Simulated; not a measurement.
# PBE0/cc-pVDZ run of CH6FNSi (SMILES CN[SiH2]F)

What is the vertical ionisation energy of CH6FNSi at PBE0/cc-pVDZ? 

The calculation is run with an electronic-structure code.

107 further runs of the same task are left out: 107 set aside as unsound or not needed.

## 1. The system as given

CH6FNSi: 10 atoms, total charge 0, spin state singlet. As SMILES, `CN[SiH2]F`. The shape is that of a PBE0-D4/def2-TZVP optimisation. This is one conformer, not always the lowest.

Bond lengths: C1–N2 1.449 Å, N2–Si3 1.693 Å, Si3–F4 1.606 Å, C1–H5 1.096 Å, C1–H6 1.094 Å, C1–H7 1.092 Å, N2–H8 1.007 Å, Si3–H9 1.480 Å, Si3–H10 1.481 Å. Some angles: C1–N2–Si3 125.5°, N2–Si3–F4 114.8°, C1–N2–H8 113.9°, Si3–N2–H8 118.7°, N2–C1–H5 112.9°, N2–C1–H6 111.2°, N2–C1–H7 109.4°, N2–Si3–H9 108.0°, N2–Si3–H10 108.5°, F4–Si3–H9 106.1°.

## 2. A single-point energy at PBE0/cc-pVDZ

The input, input.yaml:

```yaml
crystal:
  periodic: [false, false, false]
  atoms:
    - {symbol: C, position_ang: [-0.849800, 0.857200, -0.709100]}
    - {symbol: N, position_ang: [-0.509200, -0.078400, 0.343000]}
    - {symbol: Si, position_ang: [1.025800, -0.740400, 0.610900]}
    - {symbol: F, position_ang: [1.444900, -1.904300, -0.413400]}
    - {symbol: H, position_ang: [-1.310500, 0.373600, -1.577700]}
    - {symbol: H, position_ang: [-1.532000, 1.630300, -0.344200]}
    - {symbol: H, position_ang: [0.055800, 1.360600, -1.055300]}
    - {symbol: H, position_ang: [-1.307300, -0.518400, 0.772500]}
    - {symbol: H, position_ang: [1.028500, -1.356200, 1.956800]}
    - {symbol: H, position_ang: [2.036700, 0.324700, 0.419600]}
basis:
  gaussian:
    orbitals: cc-pVDZ
hamiltonian:
  xc: pbe0
accuracy: high
output: {orbitals: {seedname: orbitals}}
```

On the command line:

```console
dft run input.yaml --threads 1 --pin off --max-ram 3480MiB --events-out events.jsonl --progress --plain --runs-dir runs
```

Standard output:

```text
Warning: RAYON_NUM_THREADS=1 ignored (pool sized by the plan → 1); use --threads N
Functional definition: PBE0
  name "PBE0"
  parameter a = 0.25
  parameter kappa = 0.804
  parameter beta = 0.06672455060314922
  exchange = (1 - a)*pbe_x(kappa = kappa, mu = beta*pi^2/3) + a*exact_x
  correlation = pbe_c(beta = beta)
2151 factors; integrals over basis functions are off by at most 3.7e-9 eV
mean field evaluation 1: about -13206.4000 eV, gradient 5.3e1 eV
mean field evaluation 2: about -13201.0162 eV, gradient 7.3e1 eV
mean field evaluation 4: about -13211.9621 eV, gradient 2.9e0 eV
mean field evaluation 8: about -13212.1896 eV, gradient 1.5e-1 eV
mean field evaluation 16: about -13212.1896 eV, gradient 1.1e-5 eV
mean field -13212.18962048 eV, -485.5390130090 hartree, gradient 1.8e-8 eV, S^2 0.000000; 0 other end points of the search recorded, 0 dependent functions left out
reference -13212.18962308 eV, -485.5390131045 hartree; 21, 21 occupied and 69, 69 virtual orbitals, 2151 factors
Total energy: -13212.18962308 eV, -485.5390131045 hartree
```

Wall time 9.6 s (1 thread of Arm Neoverse V2, shared host); peak memory 0.31 GiB.

## 3. The doublet cation at the same level

Changes to input.yaml since step 2:

```diff
@@ -14,6 +14,6 @@
 basis:
-  gaussian:
-    orbitals: cc-pVDZ
-hamiltonian:
-  xc: pbe0
+  gaussian: {orbitals: cc-pVDZ}
+total_charge: 1
+magnetization: {spin_polarized: true, initial_magnetization: 1}
+hamiltonian: {xc: pbe0}
 accuracy: high
```

On the command line:

```console
dft run input.yaml --threads 1 --pin off --max-ram 3480MiB --events-out events.jsonl --progress --plain --runs-dir runs
```

Standard output:

```text
Warning: RAYON_NUM_THREADS=1 ignored (pool sized by the plan → 1); use --threads N
Functional definition: PBE0
  name "PBE0"
  parameter a = 0.25
  parameter kappa = 0.804
  parameter beta = 0.06672455060314922
  exchange = (1 - a)*pbe_x(kappa = kappa, mu = beta*pi^2/3) + a*exact_x
  correlation = pbe_c(beta = beta)
2151 factors; integrals over basis functions are off by at most 3.7e-9 eV
mean field evaluation 1: about -13185.1357 eV, gradient 6.1e1 eV
mean field evaluation 2: about -13146.3221 eV, gradient 1.1e2 eV
mean field evaluation 4: about -13202.1990 eV, gradient 8.3e0 eV
mean field evaluation 8: about -13202.7097 eV, gradient 8.9e-1 eV
mean field evaluation 16: about -13202.7188 eV, gradient 4.3e-3 eV
mean field evaluation 32: about -13202.7188 eV, gradient 9.9e-8 eV
mean field -13202.71884460 eV, -485.1909684149 hartree, gradient 9.9e-8 eV, S^2 0.754419; 0 other end points of the search recorded, 0 dependent functions left out
reference -13202.71884725 eV, -485.1909685121 hartree; 21, 20 occupied and 69, 70 virtual orbitals, 2151 factors
Total energy: -13202.71884725 eV, -485.1909685121 hartree
```

Wall time 19 s (1 thread of Arm Neoverse V2, shared host); peak memory 0.44 GiB.

## 4. Summary of results

Level: PBE0/cc-pVDZ.

| quantity | value |
| --- | --- |
| singlet CH6FNSi: total energy | -485.53901 Eh |
| singlet CH6FNSi: HOMO energy | -7.15 eV |
| singlet CH6FNSi: LUMO energy | 1.38 eV |
| singlet CH6FNSi: HOMO–LUMO gap | 8.53 eV |
| doublet cation: total energy | -485.19097 Eh |
| doublet cation: HOMO energy (highest over α and β) | -14.73 eV |
| doublet cation: LUMO energy (lowest over α and β) | -11.75 eV |
| doublet cation: ⟨S²⟩ | 0.754 |
| vertical ionisation energy (to the doublet cation) | 9.471 eV |

The vertical ionisation energy comes to 9.47 eV (914 kJ/mol). −ε(HOMO) before ionisation, 7.15 eV, is 2.32 eV below this ionisation energy.
